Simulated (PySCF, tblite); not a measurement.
**C6H7BrFSi+: geometry, infrared bands and NMR shifts**

Aim: predict the infrared bands and NMR shifts of C6H7BrFSi+ (`F[C@@H](Br)C1=CC=CC[SiH+]1`).

Computed with tblite 0.8.0 and PySCF 2.14.0, with density-fitted response routines of our own, on a single molecule in the gas phase. Atoms count from 0, in the outputs and in this text.

## Step 1: The molecule as given

16 atoms, charge 1, multiplicity 1; geometry from: force field or distance geometry start.

Bonds of the start (Å): F0–C1 1.41, C1–Br2 1.93, C1–C3 1.45, C3–C4 1.31, C4–C5 1.44, C5–C6 1.29, C6–C7 1.47, C7–Si8 1.85, Si8–C3 1.82, C1–H9 1.11, C4–H10 1.10, C5–H11 1.12, C6–H12 1.13, C7–H13 1.11, C7–H14 1.13, Si8–H15 1.48.

## Step 2: Geometry optimisation with GFN2-xTB

The job: settings as JSON, then the geometry in Å.

```
{"job": {"kind": "relax", "xc": "GFN2-xTB", "basis": "xTB"}, "charge": 1, "multiplicity": 1}
F      2.720500     0.941700     1.278800
C      2.389600     0.458800    -0.002300
Br     3.396000    -1.131500    -0.439200
C      0.968900     0.152300    -0.036700
C      0.572100    -1.077900    -0.269900
C     -0.829300    -1.410600    -0.321200
C     -1.860000    -0.657500    -0.142800
C     -2.003700     0.769900     0.169000
Si    -0.284200     1.433000     0.271500
H      2.611000     1.242900    -0.759600
H      1.326900    -1.857900    -0.459100
H     -1.038100    -2.490000    -0.539600
H     -2.846800    -1.198000    -0.222100
H     -2.633700     0.948500     1.068000
H     -2.473300     1.266300    -0.725400
H     -0.023600     2.618800     1.119300
```

Launch:

```console
$ OMP_NUM_THREADS=1 python probes_run.py task.json out
```

The driver reads the jobs from task.json and runs them one after another.

Standard output:

```text
step      E/eV     max force
  0    -719.11085    4.438
  1    -719.48353    2.943
  2    -719.66495    1.292
  3    -719.82718    1.389
  4    -719.96109    1.454
  5    -720.04058    0.453
  6    -720.05104    0.232
  7    -720.05854    0.242
  8    -720.06500    0.291
  9    -720.06982    0.234
 10    -720.07361    0.134
 11    -720.07727    0.183
 12    -720.08101    0.242
 13    -720.08432    0.189
 14    -720.08704    0.112
 15    -720.08972    0.173
 16    -720.09255    0.185
 17    -720.09523    0.153
 18    -720.09765    0.138
 19    -720.10005    0.149
 20    -720.10243    0.163
 21    -720.10436    0.120
 22    -720.10580    0.077
 23    -720.10722    0.104
 24    -720.10923    0.183
 25    -720.11227    0.249
 26    -720.11631    0.243
 27    -720.12065    0.155
 28    -720.12447    0.150
 29    -720.12828    0.164
 30    -720.13314    0.227
 31    -720.13880    0.241
 32    -720.14420    0.187
 33    -720.14884    0.186
 34    -720.15322    0.309
 35    -720.15964    0.282
 36    -720.16914    0.254
 37    -720.18447    0.365
 38    -720.18974    0.329
 39    -720.19660    0.234
 40    -720.20837    0.297
 41    -720.21455    0.214
 42    -720.21950    0.162
 43    -720.22842    0.223
 44    -720.23335    0.193
 45    -720.24535    0.246
 46    -720.25287    0.191
 47    -720.25523    0.291
 48    -720.26017    0.176
 49    -720.26398    0.154
 50    -720.26979    0.203
 51    -720.27327    0.164
 52    -720.27617    0.168
 53    -720.27884    0.213
 54    -720.28081    0.175
 55    -720.28302    0.109
 56    -720.28543    0.134
 57    -720.28724    0.107
 58    -720.28850    0.101
 59    -720.29007    0.110
 60    -720.29238    0.156
 61    -720.29482    0.164
 62    -720.29685    0.103
 63    -720.29810    0.066
 64    -720.29902    0.079
 65    -720.29999    0.086
 66    -720.30043    0.154
 67    -720.30172    0.107
 68    -720.30245    0.096
 69    -720.30380    0.080
 70    -720.30471    0.104
 71    -720.30625    0.116
 72    -720.30749    0.092
 73    -720.30839    0.071
 74    -720.30889    0.072
 75    -720.30935    0.092
 76    -720.30983    0.072
 77    -720.31054    0.065
 78    -720.31104    0.072
 79    -720.31175    0.062
 80    -720.31223    0.055
 81    -720.31257    0.036
 82    -720.31277    0.033
 83    -720.31293    0.030
 84    -720.31303    0.029
 85    -720.31311    0.024
 86    -720.31319    0.018
 87    -720.31328    0.019
 88    -720.31334    0.022
 89    -720.31341    0.017
 90    -720.31345    0.014
 91    -720.31349    0.012
 92    -720.31352    0.013
 93    -720.31354    0.012
 94    -720.31356    0.009
```

Relaxation path: (not every step is listed)

```
step  energy from step 0 (eV)  largest force (eV/Å)
   0                   0.0000                4.4385
   1                  -0.3727                2.9425
   2                  -0.5541                1.2925
   3                  -0.7163                1.3887
   4                  -0.8502                1.4545
   5                  -0.9297                0.4529
   6                  -0.9402                0.2325
   7                  -0.9477                0.2424
   8                  -0.9542                0.2908
  16                  -0.9817                0.1847
  24                  -0.9984                0.1825
  32                  -1.0333                0.1867
  40                  -1.0975                0.2970
  48                  -1.1493                0.1757
  56                  -1.1746                0.1341
  64                  -1.1882                0.0791
  72                  -1.1966                0.0919
  80                  -1.2014                0.0551
  88                  -1.2025                0.0216
  89                  -1.2026                0.0173
  90                  -1.2026                0.0136
  91                  -1.2026                0.0120
  92                  -1.2027                0.0131
  93                  -1.2027                0.0116
  94                  -1.2027                0.0088
```

Distances of close pairs at the start and the end, largest changes first:

```
  bond  before (Å)  after (Å)  change (Å)
C1–Br2       1.932      1.996      +0.064
 C5–C6       1.289      1.344      +0.055
 F0–C1       1.409      1.358      -0.050
 C3–C4       1.313      1.361      +0.047
C6–H12       1.128      1.081      -0.047
C7–Si8       1.846      1.889      +0.044
C5–H11       1.121      1.080      -0.041
 C1–C3       1.454      1.493      +0.040
```

The end geometry stands in the next job.

## Step 3: Harmonic vibrations with GFN2-xTB

The job: settings as JSON, then the geometry in Å.

```
{"job": {"kind": "ir", "xc": "GFN2-xTB", "basis": "xTB"}, "charge": 1, "multiplicity": 1}
F      2.571709     1.767300    -0.023223
C      2.419297     0.420783    -0.113178
Br     3.234205    -0.379848     1.523423
C      0.957454     0.116144    -0.138566
C      0.455977    -1.037874    -0.656573
C     -0.926318    -1.413954    -0.686735
C     -1.959371    -0.705093    -0.200821
C     -1.904902     0.628004     0.479692
Si    -0.169742     1.356061     0.649354
H      2.989301     0.055092    -0.971516
H      1.147835    -1.750647    -1.088292
H     -1.137439    -2.367760    -1.148085
H     -2.955502    -1.115123    -0.293054
H     -2.392807     0.522919     1.456854
H     -2.568543     1.308107    -0.068736
H      0.231246     2.604832     1.268047
```

Standard output:

```text
mode    cm-1     km/mol
  1      25.9      6.09
  2      61.9      1.97
  3     105.6      1.37
  4     147.3     22.63
  5     179.4      2.59
  6     260.8     15.89
  7     296.4     24.60
  8     360.2     11.06
  9     412.4      1.12
 10     425.5      9.31
 11     455.0      9.95
 12     496.4     31.51
 13     550.4      2.18
 14     607.2     14.06
 15     661.6     92.16
 16     664.4     32.46
 17     744.0     25.11
 18     776.0      3.65
 19     804.4     46.24
 20     908.9      5.49
 21     933.4      0.75
 22     946.5     14.91
 23    1025.3    106.39
 24    1037.3      2.35
 25    1092.3     11.13
 26    1127.5     20.25
 27    1136.3      6.64
 28    1197.2     11.58
 29    1220.5     22.61
 30    1259.5     16.58
 31    1287.6     27.52
 32    1345.7     90.65
 33    1356.2      9.88
 34    1515.4    121.94
 35    1623.3     38.02
 36    2402.2     39.61
 37    2905.5      7.83
 38    2937.7     17.22
 39    2946.0      1.16
 40    3060.6      1.93
 41    3076.6      2.12
 42    3096.7      1.13
```

The strongest bands and the atoms that carry them (share of the mass-weighted mode):

```
cm⁻¹  km/mol                                  atoms
 662    92.2  C7 24 %, H13 18 %, H14 16 %, H12 14 %
 664    32.5    Si8 26 %, C1 22 %, C7 11 %, C3 11 %
 804    46.2    C7 28 %, C5 21 %, Si8 14 %, C4 14 %
1025   106.4                       C1 51 %, F0 32 %
1346    90.7                     H13 40 %, H14 40 %
1515   121.9              C4 42 %, C3 31 %, C5 16 %
1623    38.0     C6 37 %, C5 35 %, C3 11 %, C4 11 %
2402    39.6                               H15 96 %
```

## Step 4: Shielding tensors: PBE0/pcSseg-1

Settings changed since step 3:

```diff
@@ -1,2 +1,2 @@
-{"job": {"kind": "ir", "xc": "GFN2-xTB", "basis": "xTB"}, "charge": 1, "multiplicity": 1}
+{"job": {"kind": "nmr", "xc": "PBE0", "basis": "pcSseg-1"}, "charge": 1, "multiplicity": 1}
 F      2.571709     1.767300    -0.023223
```

Method: GIAO PBE0/pcSseg-1 NMR shielding, non-relativistic, gas phase.

Standard output:

```text
coarse grid: 67432 points
cycle   1  E = -3194.8003301360  dE =  3.169e-01  |g| = 9.021e-01  |ddm| = 3.934e+00
cycle   2  E = -3194.6918056150  dE =  1.085e-01  |g| = 9.835e-01  |ddm| = 1.512e+00
cycle   3  E = -3194.8828616864  dE = -1.911e-01  |g| = 2.867e-01  |ddm| = 1.148e+00
cycle   4  E = -3194.9006211203  dE = -1.776e-02  |g| = 9.981e-02  |ddm| = 3.397e-01
cycle   5  E = -3194.9028519610  dE = -2.231e-03  |g| = 3.016e-02  |ddm| = 1.048e-01
cycle   6  E = -3194.9030492659  dE = -1.973e-04  |g| = 7.136e-03  |ddm| = 3.120e-02
cycle   7  E = -3194.9030607750  dE = -1.151e-05  |g| = 3.860e-03  |ddm| = 9.848e-03
cycle   8  E = -3194.9030646294  dE = -3.854e-06  |g| = 7.881e-04  |ddm| = 4.208e-03
final grid: 141456 points
cycle   9  E = -3194.9030670085  dE =  1.013e-07  |g| = 1.090e-03  |ddm| = 2.146e-03
cycle  10  E = -3194.9030665206  dE =  4.879e-07  |g| = 1.766e-03  |ddm| = 2.706e-03
cycle  11  E = -3194.9030672902  dE = -7.695e-07  |g| = 1.981e-04  |ddm| = 1.720e-03
cycle  12  E = -3194.9030673005  dE = -1.037e-08  |g| = 2.513e-05  |ddm| = 1.961e-04
cycle  13  E = -3194.9030673007  dE = -1.432e-10  |g| = 7.818e-06  |ddm| = 2.908e-05
converged SCF energy = -3194.9030673007

GIAO shielding tensors (ppm)
atom      isotropic    diamagn.    paramagn.     s11        s22        s33       span
  0 F      314.550     471.054    -156.504    259.489    312.607    371.555    112.066
  1 C       74.176     238.731    -164.555     31.901     77.896    112.729     80.828
  2 Br    1415.800    3121.619   -1705.819    605.119    961.113   2681.168   2076.049
  3 C       14.291     262.460    -248.169    -77.103    -16.497    136.474    213.577
  4 C       21.441     251.324    -229.883    -93.005     -5.520    162.847    255.852
  5 C       53.339     253.987    -200.649    -55.132     41.345    173.802    228.934
  6 C       19.569     255.737    -236.168    -91.626    -13.563    163.896    255.522
  7 C      146.662     261.142    -114.479    106.410    152.229    181.347     74.937
  8 Si      79.647     881.684    -802.037   -150.876     32.150    357.667    508.542
  9 H       23.980      27.006      -3.026     20.519     23.165     28.258      7.739
 10 H       22.901      30.289      -7.388     19.405     20.598     28.699      9.294
 11 H       23.990      28.453      -4.463     21.129     24.289     26.553      5.424
 12 H       23.621      28.589      -4.968     20.350     22.998     27.516      7.167
 13 H       27.879      28.255      -0.376     23.186     25.722     34.730     11.544
 14 H       27.954      28.075      -0.121     22.992     25.755     35.116     12.124
 15 H       22.843      26.999      -4.156     20.268     23.364     24.898      4.630
```

Run time: 51 s. Hardware: 1 thread of Arm Neoverse V1, shared host; peak memory 1 GiB.

The references, computed at this level on geometries of the same kind, shield at (ppm): 1H TMS 31.72, 13C TMS 186.9, 29Si TMS 349.2, 19F CFCl3 170.9, 79Br HBr 2622. Their shielding less the atom's gives the shift. The references are single molecules in the gas phase, so shifts against H2O, NH3, PH3, H3PO4 or CFCl3 are not on the usual liquid scales and can be off by tens of ppm.

```
atoms                                                environment  σ (ppm)  δ (ppm)
   C3                            fully substituted alkene carbon     14.3    172.6
   C6                                                  alkene CH     19.6    167.4
   C4                                                  alkene CH     21.4    165.5
   C5                                                  alkene CH     53.3    133.6
   C1                          allylic sp3 CH bonded to Br and F     74.2    112.7
   C7                               allylic sp3 CH2 bonded to Si    146.7     40.3
  H15  hydrogen on a silicon bonded to 2 C, in a 6-membered ring    22.84     8.87
  H10                                   hydrogen on an alkene CH    22.90     8.82
  H12                                   hydrogen on an alkene CH    23.62     8.10
   H9           hydrogen on an allylic sp3 CH bonded to Br and F    23.98     7.74
  H11                                   hydrogen on an alkene CH    23.99     7.73
  H13                hydrogen on an allylic sp3 CH2 bonded to Si    27.88     3.84
  H14                hydrogen on an allylic sp3 CH2 bonded to Si    27.95     3.76
   F0                                  fluorine on an sp3 carbon    314.6   -143.6
  Br2                                        bromine bonded to C     1416     1206
  Si8             silicon bonded to 2 C, H, in a 6-membered ring     79.6    269.5
```

Charges from the same density, by scheme (e):

```
atoms  Mulliken    IAO  Hirshfeld  ESP fit
   F0     -0.27  -0.27      -0.07     0.00
   C1      0.26   0.14       0.08    -0.53
  Br2     -0.05  -0.01       0.00     0.06
   C3     -0.55  -0.30      -0.11    -0.05
   C4      0.15  -0.03       0.04     0.11
   C5     -0.12  -0.16      -0.02    -0.38
   C6     -0.07  -0.05       0.03     0.11
   C7     -0.56  -0.56      -0.12    -0.43
  Si8      1.01   1.02       0.61     0.79
```

Mayer bond orders: F0–C1 0.90, C1–Br2 1.03, C1–C3 0.98, C3–C4 1.51, C4–C5 1.25, C5–C6 1.75, C6–C7 1.08, C7–Si8 0.96, Si8–C3 1.11.

Ring of atoms C3, C4, C5, C6, C7, Si8: NICS(0) 0.7, NICS(1) -2.9, NICS(1)zz -4.1 ppm (means of both faces).

## Step 5: Summary of results

```
                                 quantity                                         value
strongest single infrared mode (GFN2-xTB)                         1515 cm⁻¹, 122 km/mol
             zero-point energy (GFN2-xTB)                                 67.9 kcal/mol
   13C shifts against TMS (PBE0/pcSseg-1)   172.6, 167.4, 165.5, 133.6, 112.7, 40.3 ppm
    1H shifts against TMS (PBE0/pcSseg-1)  8.87, 8.82, 8.10, 7.74, 7.73, 3.84, 3.76 ppm
 19F shifts against CFCl3 (PBE0/pcSseg-1)                                    -143.6 ppm
  79Br shifts against HBr (PBE0/pcSseg-1)                                      1206 ppm
  29Si shifts against TMS (PBE0/pcSseg-1)                                     269.5 ppm
```

What this shows: The optimisation took 94 steps and gained 1.203 eV; among the close pairs (by a distance rule), C1–Br2 changed most, from 1.932 to 1.996 Å. No mode is imaginary among the 42: a minimum at this level. The strongest single mode, at 1515 cm⁻¹, moves mainly C4 and C3. Unscaled tight-binding wavenumbers are off by several per cent, some by more. Its intensities can rank the bands wrongly. C1 stands next to heavy halogen, whose spin-orbit shielding this run leaves out, so the computed shift lies too far downfield, most of all for carbon beside Br or I. At PBE0/pcSseg-1: The widest tensor belongs to Br2: span 2076 ppm, with a paramagnetic part of -1706 ppm. Spin-orbit coupling is left out, which matters for shieldings and couplings at and beside the heavy atoms.
